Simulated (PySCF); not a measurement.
**SnSe (SMILES [Se][Sn]): BLYP/def2-TZVP (core potential)**

Aim: the energy change on altering one bond length of SnSe at BLYP/def2-TZVP (core potential), from 2 runs. 

The results are computed with PySCF 2.14.0.

1 further run of the same task is left out (set aside as unsound or not needed). Runs told in other sessions of the task aren't counted.

**1. Starting point**

SnSe has 2 atoms, charge 0, and is taken as a singlet. As SMILES, `[Se][Sn]`. The shape comes from GFN2-xTB, which is rough for such elements, and wasn't checked as a minimum.

Bond lengths: Se1–Sn2 2.338 Å.

**2. The energy at BLYP/def2-TZVP (core potential)**

job.py

```python
from pyscf import gto, dft

mol = gto.M(
    atom='''
Se     0.000000     0.000000     0.000000
Sn     0.000000     0.000000     4.418822
''',
    max_memory=1860,
    basis='def2-tzvp',
    ecp={'Sn': 'def2-svp'},
    unit='bohr',
    verbose=4,
)

calc0 = dft.RKS(mol)
calc0.xc = 'blyp'
calc0.grids.level = 5
calc0.conv_tol = 1e-10
calc0.kernel()
if not calc0.converged:
    calc0 = calc0.newton().run(calc0.mo_coeff, calc0.mo_occ)

energy = calc0.e_tot
print('E(%s) = %.9f' % ('BLYP', energy))
```

The run is started by

```bash
OMP_NUM_THREADS=1 python job.py
```

Log:

```text
<dir> SyntaxWarning: invalid escape sequence '\W'
  S = {(paw_set(r)[0], bool(re.search(r"spin_orbit\W+true|paw_fr", str((r.get("files") or {}).get("input") or "")) or re.search("(?i)spin.orbit\W+(value\W+)?(true|yes)|value\W+spin-orbit", json.dumps(r.get("inputs"), default=str)))) for r in records}

PySCF version 2.14.0

[... 80 lines left out ...]
converged SCF energy = -2615.91094114923
E(BLYP) = -2615.910941149
```

Wall time 12 s (1 thread of Arm Neoverse V1, shared host); peak memory 0.47 GiB.

**3. The distorted shape**

input.xyz

```xyz
2

Se     0.000000     0.000000    -0.350760
Sn     0.000000     0.000000     2.338340
```

calc.py

```python
from pyscf import gto, dft

system = gto.M(
    atom='input.xyz',
    basis='def2-tzvp',
    verbose=4,
    max_memory=1860,
    ecp={'Sn': 'def2-svp'},
    charge=0,
)

ks = dft.RKS(system)
ks.xc = 'blyp'
ks.conv_tol = 1e-10
ks.grids.level = 5
ks.kernel()
if not ks.converged:
    ks = ks.newton().run(ks.mo_coeff, ks.mo_occ)

e_final = ks.e_tot
print('Final energy', e_final)
```

The run is started by

```bash
OMP_NUM_THREADS=1 python calc.py
```

Log:

```text
<dir> SyntaxWarning: invalid escape sequence '\W'
  S = {(paw_set(r)[0], bool(re.search(r"spin_orbit\W+true|paw_fr", str((r.get("files") or {}).get("input") or "")) or re.search("(?i)spin.orbit\W+(value\W+)?(true|yes)|value\W+spin-orbit", json.dumps(r.get("inputs"), default=str)))) for r in records}

PySCF version 2.14.0

[... 86 lines left out ...]
converged SCF energy = -2615.89174023394
Final energy -2615.891740233938
```

It took 13 s on 1 thread of Arm Neoverse V1, shared host; peak memory 0.47 GiB.

**4. Outcome**

Level: BLYP/def2-TZVP (core potential).

| quantity | value |
| --- | --- |
| first shape: total energy | -2615.91094 Eh |
| first shape: dipole moment | 2.83 D |
| first shape: HOMO energy | -5.93 eV |
| first shape: LUMO energy | -3.10 eV |
| first shape: HOMO–LUMO gap | 2.83 eV |
| distorted shape: total energy | -2615.89174 Eh |
| distorted shape: dipole moment | 4.01 D |
| distorted shape: HOMO energy | -5.42 eV |
| distorted shape: LUMO energy | -3.62 eV |
| distorted shape: HOMO–LUMO gap | 1.80 eV |
| energy change with the Se1–Sn2 bond stretched from 2.338 to 2.689 Å | 0.522 eV |

With the Se1–Sn2 bond stretched from 2.338 to 2.689 Å the energy rises by 0.52 eV (12.0 kcal/mol). The first shape isn't relaxed at this level, so the change isn't measured from a minimum.
